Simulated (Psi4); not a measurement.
# SCAN/def2-SVP (core potential, sweep point 5) run of H3Sb (stibane)

Aim: the vertical singlet–triplet gap of H3Sb (stibane) at SCAN/def2-SVP (core potential, sweep point 5), from 2 runs. The job is set up through a Python script.

The calculation is run with Psi4 1.11.

## Step 1: The molecule

H3Sb: 4 atoms, total charge 0, spin state singlet. SMILES: `[SbH3]`. The coordinates come from a PBE0-D4/def2-TZVP relaxation.

Bond lengths: Sb1–H2 1.707 Å, Sb1–H3 1.707 Å, Sb1–H4 1.707 Å. Angles: H2–Sb1–H3 91.4°, H2–Sb1–H4 91.4°, H3–Sb1–H4 91.4°.

## Step 2: A single-point energy at SCAN/def2-SVP (core potential, sweep point 5)

Input file calc.py:

```python
import psi4

psi4.set_memory('1600 MB')
psi4.set_num_threads(1)
psi4.set_output_file('run.log', False)

m = psi4.geometry("""
0 1
Sb     0.456300    -0.309800    -0.464500
H      0.843900     0.072200     1.153900
H     -1.039100    -0.984400     0.008900
H     -0.261000     1.221900    -0.698300
symmetry c1
""")

psi4.set_options({
    'basis': 'def2-SVP',
    'puream': True,
    'scf_type': 'pk',
    'dft_radial_points': 75,
    'dft_spherical_points': 302,
})

result, w = psi4.energy("SCAN", return_wfn=True)
print('E =', round(result, 9))
```

The run is started by

```console
$ python calc.py
```

run.log:

```text
h
    h
    h

    -----------------------------------------------------------------------

    Memory:     1.5 GiB
    Threads:    1
                ecpint, einsums, f̶o̶r̶t̶e̶, gauxc, gcp, g̶d̶m̶a̶, geometric, g̶p̶u̶_̶d̶f̶c̶c̶,
                i̶n̶t̶e̶g̶r̶a̶t̶o̶r̶x̶x̶, i̶p̶i̶, libefp, m̶d̶i̶, m̶p̶2̶d̶, m̶r̶c̶c̶, ooo,
                o̶p̶e̶n̶f̶e̶r̶m̶i̶o̶n̶p̶s̶i̶4̶, pcmsolver, p̶s̶i̶4̶f̶o̶c̶k̶c̶i̶, p̶s̶i̶x̶a̶s̶,
                p̶y̶e̶i̶n̶s̶u̶m̶s̶, r̶e̶s̶p̶, s̶i̶m̶i̶n̶t̶, s̶n̶s̶m̶p̶2̶,
                v̶2̶r̶d̶m̶_̶c̶a̶s̶s̶c̶f̶

   => Loading Basis Set <=

    Name: DEF2-SVP
    Role: ORBITAL
    Keyword: BASIS

    !!!  WARNING: ECP capability is in beta. Please check occupations closely.  !!!

         ---------------------------------------------------------
                                   SCF
                              RKS Reference
                        1 Threads,   1525 MiB Core
         ---------------------------------------------------------

  ==> Geometry <==

    Molecular point group: c1
    Full point group: C1

    Geometry (in Angstrom), charge = 0, multiplicity = 1:

       Center              X                  Y                   Z               Mass
    ------------   -----------------  -----------------  -----------------  -----------------
         SB           0.014842425017    -0.010076844468    -0.015109980649   120.903812000000
         H            0.402442425017     0.371923155532     1.603290019351     1.007825032230
         H           -1.480557574983    -0.684676844468     0.458290019351     1.007825032230
         H           -0.702457574983     1.521623155532    -0.248909980649     1.007825032230

  Running in c1 symmetry.

  Rotational constants: A =      2.93877  B =      2.93871  C =      2.80028 [cm^-1]
  Rotational constants: A =  88102.14835  B =  88100.20585  C =  83950.32650 [MHz]
  Nuclear repulsion =   22.034308890304267

  Charge       = 0
  Multiplicity = 1
  Electrons    = 26
  Nalpha       = 13
  Nbeta        = 13

  ==> Algorithm <==

  SCF Algorithm Type is PK.
  DIIS enabled.
  MOM disabled.
  Fractional occupation disabled.
  Guess Type is SAD.
  Energy threshold   = 1.00e-06
  Density threshold  = 1.00e-06
  Integral threshold = 1.00e-12

  ==> Primary Basis <==

  Basis Set: DEF2-SVP
    Blend: DEF2-SVP
    Number of shells: 19
    Number of basis functions: 41
    Number of Cartesian functions: 43
    Spherical Harmonics?: true
    Max angular momentum: 2

  Core potential: DEF2-SVP
    Number of shells: 4
    Number of ECP primitives: 18
    Number of ECP core electrons: 28
    Max angular momentum: 3

  ==> DFT Potential <==

   => LibXC <=

    Version 7.1.2

   => Composite Functional: SCAN <=

    Deriv               =              1
    GGA                 =           TRUE
    Meta                =           TRUE

    Exchange Hybrid     =          FALSE
    MP2 Hybrid          =          FALSE

   => Exchange Functionals <=

    1.0000   XC_MGGA_X_SCAN

   => Correlation Functionals <=

    1.0000   XC_MGGA_C_SCAN

   => LibXC Density Thresholds  <==

    XC_MGGA_C_SCAN:  1.00E-15
    XC_MGGA_X_SCAN:  1.00E-15

   => Molecular Quadrature <=

    Radial Scheme          =       TREUTLER
    Pruning Scheme         =           NONE
    Nuclear Scheme         =       TREUTLER

    Blocking Scheme        =         OCTREE
    BS radius alpha        =              1
    Pruning alpha          =              1
    Radial Points          =             75
    Spherical Points       =            302
    Total Points           =          86593
    Total Blocks           =            695
    Max Points             =            255
    Max Functions          =             41
    Weights Tolerance      =       1.00E-15

  ==> Integral Setup <==

  Using in-core PK algorithm.
   Calculation information:
      Number of atoms:                   4
      Number of AO shells:              19
      Number of primitives:             38
      Number of atomic orbitals:        43
      Number of basis functions:        41

      Integral cutoff                 1.00e-12
      Number of threads:                 1

  Performing in-core PK
  Using 742182 doubles for integral storage.
  We computed 18145 shell quartets total.
  Whereas there are 18145 unique shell quartets.

  ==> DiskJK: Disk-Based J/K Matrices <==

    J tasked:                  Yes
    K tasked:                   No
    wK tasked:                  No
    Memory [MiB]:              889
    Schwarz Cutoff:          1E-12

  Cached 100.0% of DFT collocation blocks in 0.249 [GiB].

  Minimum eigenvalue in the overlap matrix is 1.4289484607E-02.
  Reciprocal condition number of the overlap matrix is 3.5991928054E-03.
    Using symmetric orthogonalization.

  ==> Pre-Iterations <==

  SCF Guess: Superposition of Atomic Densities via on-the-fly atomic UHF (no occupation information).

   -------------------------
    Irrep   Nso     Nmo
   -------------------------
     A         41      41
   -------------------------
    Total      41      41
   -------------------------

  ==> Iterations <==

                        Total Energy        Delta E     RMS |[F,P]|

   @RKS iter SAD:  -240.30658036575460   -2.40307e+02   0.00000e+00
   @RKS iter   1:  -242.00469008742024   -1.69811e+00   9.41594e-03 DIIS/ADIIS
   @RKS iter   2:  -242.03396372062335   -2.92736e-02   8.87055e-03 DIIS/ADIIS
   @RKS iter   3:  -242.09793191288705   -6.39682e-02   7.73463e-04 DIIS/ADIIS
   @RKS iter   4:  -242.09872815103958   -7.96238e-04   3.17190e-04 DIIS/ADIIS
   @RKS iter   5:  -242.09889088496826   -1.62734e-04   1.25487e-05 DIIS
   @RKS iter   6:  -242.09889113570421   -2.50736e-07   2.57757e-06 DIIS
   @RKS iter   7:  -242.09889114600045   -1.02962e-08   2.89265e-07 DIIS
  Energy and wave function converged.

  ==> Post-Iterations <==

   Electrons on quadrature grid:
      Ntotal   =   26.0000015327 ; deviation = 1.533e-06

    Orbital Energies [Eh]
    ---------------------

    Doubly Occupied:

       1A     -5.665502     2A     -3.883641     3A     -3.883637
       4A     -3.877517     5A     -1.234759     6A     -1.234752
       7A     -1.229756     8A     -1.229755     9A     -1.226696
      10A     -0.551071    11A     -0.318066    12A     -0.317925
      13A     -0.246170

    Virtual:

      14A     -0.018825    15A     -0.018702    16A      0.036245
      17A      0.261395    18A      0.261573    19A      0.281115
      20A      0.297799    21A      0.309402    22A      0.309534
      23A      0.348346    24A      0.450252    25A      0.450354
      26A      0.558872    27A      0.725725    28A      0.725943
      29A      1.367117    30A      1.407624    31A      1.407787
      32A      1.593120    33A      1.593394    34A      1.632914
      35A      1.906188    36A      1.932785    37A      1.933032
      38A     18.405613    39A     18.510926    40A     18.510959
      41A     54.504334

    Final Occupation by Irrep:
              A
    DOCC [    13 ]
    NA   [    13 ]
    NB   [    13 ]

  @RKS Final Energy:  -242.09889114600045

   => Energetics <=

    Nuclear Repulsion Energy =             22.0343088903042670
    One-Electron Energy =                -465.6439542338177944
    Two-Electron Energy =                 222.0416409517267766
    DFT Exchange-Correlation Energy =     -20.5308867542136895
    Empirical Dispersion Energy =           0.0000000000000000
    VV10 Nonlocal Energy =                  0.0000000000000000
    Total Energy =                       -242.0988911460004545

Computation Completed

Properties will be evaluated at   0.000000,   0.000000,   0.000000 [a0]

Properties computed using the SCF density matrix

 Multipole Moments:

 ------------------------------------------------------------------------------------
     Multipole            Electronic (a.u.)      Nuclear  (a.u.)        Total (a.u.)
 ------------------------------------------------------------------------------------

 L = 1.  Multiply by 2.5417464519 to convert [e a0] to [Debye]
 Dipole X            :          2.7556984           -2.7196881            0.0360103
 Dipole Y            :         -1.8699035            1.8464553           -0.0234482
 Dipole Z            :         -2.8045419            2.7687143           -0.0358276
 Magnitude           :                                                    0.0559480

 ------------------------------------------------------------------------------------

	total time  =          4 seconds =       0.07 minutes
```

The script printed:

```text
E = -242.098891146
```

Run time: 4.8 s. Hardware: 1 thread of Intel Xeon Platinum 8488C (Sapphire Rapids), shared host; peak memory 0.46 GiB.

## Step 3: The triplet at the same level

Input file calc.py:

```python
import psi4

psi4.set_memory(1600000000)
psi4.set_num_threads(1)
psi4.set_output_file('h3sb.out', False)

mol = psi4.geometry("""
0 3
Sb     0.456300    -0.309800    -0.464500
H      0.843900     0.072200     1.153900
H     -1.039100    -0.984400     0.008900
H     -0.261000     1.221900    -0.698300
symmetry c1
""")

psi4.set_options({
    'reference': 'uks',
    'puream': True,
    'scf_type': 'pk',
    'dft_radial_points': 75,
    'dft_spherical_points': 302,
    'maxiter': 150,
    'level_shift': 0.3,
    'level_shift_cutoff': 1e-09,
    'd_convergence': 1e-06,
})

e_tot, wfn = psi4.energy("scan/def2-SVP", return_wfn=True)
print('E =', round(e_tot, 9))
```

The run is started by

```console
$ python calc.py
```

h3sb.out:

```text
Psi4 1.11 release

   => Loading Basis Set <=

    Name: DEF2-SVP
    Role: ORBITAL
    Keyword: BASIS

    !!!  WARNING: ECP capability is in beta. Please check occupations closely.  !!!

         ---------------------------------------------------------
                                   SCF
                              UKS Reference
                        1 Threads,   1525 MiB Core
         ---------------------------------------------------------

  ==> Geometry <==

    Molecular point group: c1
    Full point group: C1

    Geometry (in Angstrom), charge = 0, multiplicity = 3:

       Center              X                  Y                   Z               Mass
    ------------   -----------------  -----------------  -----------------  -----------------
         SB           0.014842425017    -0.010076844468    -0.015109980649   120.903812000000
         H            0.402442425017     0.371923155532     1.603290019351     1.007825032230
         H           -1.480557574983    -0.684676844468     0.458290019351     1.007825032230
         H           -0.702457574983     1.521623155532    -0.248909980649     1.007825032230

  Running in c1 symmetry.

  Rotational constants: A =      2.93877  B =      2.93871  C =      2.80028 [cm^-1]
  Rotational constants: A =  88102.14835  B =  88100.20585  C =  83950.32650 [MHz]
  Nuclear repulsion =   22.034308890304267

  Charge       = 0
  Multiplicity = 3
  Electrons    = 26
  Nalpha       = 14
  Nbeta        = 12

  ==> Algorithm <==

  SCF Algorithm Type is PK.
  DIIS enabled.
  MOM disabled.
  Fractional occupation disabled.
  Guess Type is SAD.
  Energy threshold   = 1.00e-06
  Density threshold  = 1.00e-06
  Integral threshold = 1.00e-12

  ==> Primary Basis <==

  Basis Set: DEF2-SVP
    Blend: DEF2-SVP
    Number of shells: 19
    Number of basis functions: 41
    Number of Cartesian functions: 43
    Spherical Harmonics?: true
    Max angular momentum: 2

  Core potential: DEF2-SVP
    Number of shells: 4
    Number of ECP primitives: 18
    Number of ECP core electrons: 28
    Max angular momentum: 3

  ==> DFT Potential <==

   => LibXC <=

    Version 7.1.2

   => Composite Functional: SCAN <=

    Deriv               =              1
    GGA                 =           TRUE
    Meta                =           TRUE

    Exchange Hybrid     =          FALSE
    MP2 Hybrid          =          FALSE

   => Exchange Functionals <=

    1.0000   XC_MGGA_X_SCAN

   => Correlation Functionals <=

    1.0000   XC_MGGA_C_SCAN

   => LibXC Density Thresholds  <==

    XC_MGGA_C_SCAN:  1.00E-15
    XC_MGGA_X_SCAN:  1.00E-15

   => Molecular Quadrature <=

    Radial Scheme          =       TREUTLER
    Pruning Scheme         =           NONE
    Nuclear Scheme         =       TREUTLER

    Blocking Scheme        =         OCTREE
    BS radius alpha        =              1
    Pruning alpha          =              1
    Radial Points          =             75
    Spherical Points       =            302
    Total Points           =          86593
    Total Blocks           =            695
    Max Points             =            255
    Max Functions          =             41
    Weights Tolerance      =       1.00E-15

  ==> Integral Setup <==

  Using in-core PK algorithm.
   Calculation information:
      Number of atoms:                   4
      Number of AO shells:              19
      Number of primitives:             38
      Number of atomic orbitals:        43
      Number of basis functions:        41

      Integral cutoff                 1.00e-12
      Number of threads:                 1

  Performing in-core PK
  Using 742182 doubles for integral storage.
  We computed 18145 shell quartets total.
  Whereas there are 18145 unique shell quartets.

  ==> DiskJK: Disk-Based J/K Matrices <==

    J tasked:                  Yes
    K tasked:                   No
    wK tasked:                  No
    Memory [MiB]:              889
    Schwarz Cutoff:          1E-12

  Cached 100.0% of DFT collocation blocks in 0.249 [GiB].

  Minimum eigenvalue in the overlap matrix is 1.4289484607E-02.
  Reciprocal condition number of the overlap matrix is 3.5991928054E-03.
    Using symmetric orthogonalization.

  ==> Pre-Iterations <==

  SCF Guess: Superposition of Atomic Densities via on-the-fly atomic UHF (no occupation information).

   -------------------------
    Irrep   Nso     Nmo
   -------------------------
     A         41      41
   -------------------------
    Total      41      41
   -------------------------

  ==> Iterations <==

                        Total Energy        Delta E     RMS |[F,P]|

   @UKS iter SAD:  -240.30658036575460   -2.40307e+02   0.00000e+00
   @UKS iter   1:  -241.81671179031540   -1.51013e+00   8.91249e-03 DIIS/ADIIS/SHIFT
   @UKS iter   2:  -241.89753710937887   -8.08253e-02   4.02115e-03 DIIS/ADIIS/SHIFT
   @UKS iter   3:  -241.90594240615007   -8.40530e-03   9.15860e-04 DIIS/ADIIS/SHIFT
   @UKS iter   4:  -241.90721519858681   -1.27279e-03   2.89687e-04 DIIS/ADIIS/SHIFT
   @UKS iter   5:  -241.90755060721213   -3.35409e-04   1.70005e-04 DIIS/ADIIS/SHIFT
   @UKS iter   6:  -241.90773683227411   -1.86225e-04   1.19203e-04 DIIS/ADIIS/SHIFT
   @UKS iter   7:  -241.90785093929691   -1.14107e-04   9.40264e-05 DIIS/SHIFT
   @UKS iter   8:  -241.90792883184810   -7.78926e-05   8.78428e-05 DIIS/SHIFT
   @UKS iter   9:  -241.90798062626229   -5.17944e-05   7.70862e-05 DIIS/SHIFT
[... 120 lines of further cycles ...]
   @UKS iter 130:  -241.90810261124781   -2.36024e-08   2.44283e-06 DIIS/SHIFT
   @UKS iter 131:  -241.90810262765214   -1.64043e-08   2.45460e-06 DIIS/SHIFT
   @UKS iter 132:  -241.90810264031268   -1.26605e-08   2.99801e-06 DIIS/SHIFT
   @UKS iter 133:  -241.90810265669109   -1.63784e-08   3.14003e-06 DIIS/SHIFT
   @UKS iter 134:  -241.90810267490212   -1.82110e-08   3.11234e-06 DIIS/SHIFT
   @UKS iter 135:  -241.90810269271287   -1.78107e-08   3.12996e-06 DIIS/SHIFT
   @UKS iter 136:  -241.90810269460903   -1.89615e-09   4.49706e-06 DIIS/SHIFT
   @UKS iter 137:  -241.90810273937106   -4.47620e-08   1.35807e-06 DIIS/SHIFT
   @UKS iter 138:  -241.90810273602830    3.34276e-09   2.17864e-06 DIIS/SHIFT
   @UKS iter 139:  -241.90810275693255   -2.09043e-08   9.92536e-07 DIIS/SHIFT
  Energy and wave function converged.

  ==> Post-Iterations <==

   Electrons on quadrature grid:
      Nalpha   =   14.0000026386 ; deviation = 2.639e-06
      Nbeta    =   12.0000005681 ; deviation = 5.681e-07
      Ntotal   =   26.0000032068 ; deviation = 3.207e-06

   @Spin Contamination Metric:   6.975095625E-03
   @S^2 Expected:                2.000000000E+00
   @S^2 Observed:                2.006975096E+00
   @S   Expected:                1.000000000E+00
   @S   Observed:                1.000000000E+00

    Orbital Energies [Eh]
    ---------------------

    Alpha Occupied:

       1A     -5.699923     2A     -3.922200     3A     -3.917419
       4A     -3.909610     5A     -1.273224     6A     -1.272626
       7A     -1.268085     8A     -1.262401     9A     -1.260972
      10A     -0.583498    11A     -0.343127    12A     -0.340179
      13A     -0.308101    14A     -0.069701

    Alpha Virtual:

      15A      0.247124    16A      0.309991    17A      0.531135
      18A      0.536649    19A      0.537332    20A      0.559387
      21A      0.579171    22A      0.580018    23A      0.610157
      24A      0.703671    25A      0.718645    26A      0.827535
      27A      0.987824    28A      0.995198    29A      1.638761
      30A      1.670371    31A      1.684052    32A      1.853674
      33A      1.862449    34A      1.898989    35A      2.173813
      36A      2.193843    37A      2.207281    38A     18.659865
      39A     18.776524    40A     18.778586    41A     54.768783

    Beta Occupied:

       1A     -5.698263     2A     -3.920099     3A     -3.916258
       4A     -3.907417     5A     -1.267845     6A     -1.265804
       7A     -1.260110     8A     -1.257466     9A     -1.254873
      10A     -0.549987    11A     -0.322794    12A     -0.301088

    Beta Virtual:

      13A      0.078814    14A      0.284472    15A      0.313320
      16A      0.350730    17A      0.563500    18A      0.574266
      19A      0.581235    20A      0.604455    21A      0.612021
      22A      0.615483    23A      0.655890    24A      0.751514
      25A      0.773656    26A      0.877904    27A      1.025663
      28A      1.056161    29A      1.680925    30A      1.710234
      31A      1.737208    32A      1.899229    33A      1.931622
      34A      1.960583    35A      2.215285    36A      2.238119
      37A      2.288939    38A     18.672231    39A     18.782228
      40A     18.788923    41A     54.776684

    Final Occupation by Irrep:
              A
    DOCC [    12 ]
    SOCC [     2 ]
    NA   [    14 ]
    NB   [    12 ]

  @UKS Final Energy:  -241.90810275693255

   => Energetics <=

    Nuclear Repulsion Energy =             22.0343088903042670
    One-Electron Energy =                -464.7144144536016483
    Two-Electron Energy =                 221.3020413745817905
    DFT Exchange-Correlation Energy =     -20.5300385682169448
    Empirical Dispersion Energy =           0.0000000000000000
    VV10 Nonlocal Energy =                  0.0000000000000000
    Total Energy =                       -241.9081027569325499

  UHF NO Occupations:
  HONO-2 :   12  A 1.9972673
  HONO-1 :   13  A 1.0000000
  HONO-0 :   14  A 1.0000000
  LUNO+0 :   15  A 0.0027327
  LUNO+1 :   16  A 0.0004368
  LUNO+2 :   17  A 0.0002521
  LUNO+3 :   18  A 0.0000250

Computation Completed

Properties will be evaluated at   0.000000,   0.000000,   0.000000 [a0]

Properties computed using the SCF density matrix

 Multipole Moments:

 ------------------------------------------------------------------------------------
     Multipole            Electronic (a.u.)      Nuclear  (a.u.)        Total (a.u.)
 ------------------------------------------------------------------------------------

 L = 1.  Multiply by 2.5417464519 to convert [e a0] to [Debye]
 Dipole X            :          2.8568531           -2.7196881            0.1371651
 Dipole Y            :         -1.9263218            1.8464553           -0.0798665
 Dipole Z            :         -2.8676609            2.7687143           -0.0989466
 Magnitude           :                                                    0.1870384

 ------------------------------------------------------------------------------------

	total time  =         51 seconds =       0.85 minutes
```

The script printed:

```text
E = -241.908102757
```

Wall time 53 s (1 thread of Intel Xeon Platinum 8488C (Sapphire Rapids), shared host); peak memory 0.46 GiB.

## Step 4: Summary of results

At SCAN/def2-SVP (core potential, sweep point 5):

| quantity | value |
| --- | --- |
| singlet: total energy | -242.09889 Eh |
| singlet: dipole moment | 0.14 D |
| singlet: HOMO energy | -6.70 eV |
| singlet: LUMO energy | -0.51 eV |
| singlet: HOMO–LUMO gap | 6.19 eV |
| triplet: total energy | -241.90810 Eh |
| triplet: dipole moment | 0.48 D |
| triplet: HOMO energy (highest over α and β) | -1.90 eV |
| triplet: ⟨S²⟩ | 2.007 |
| vertical energy of the triplet above the singlet | 5.192 eV |

At this shape the triplet lies 5.19 eV (501 kJ/mol) above the singlet.
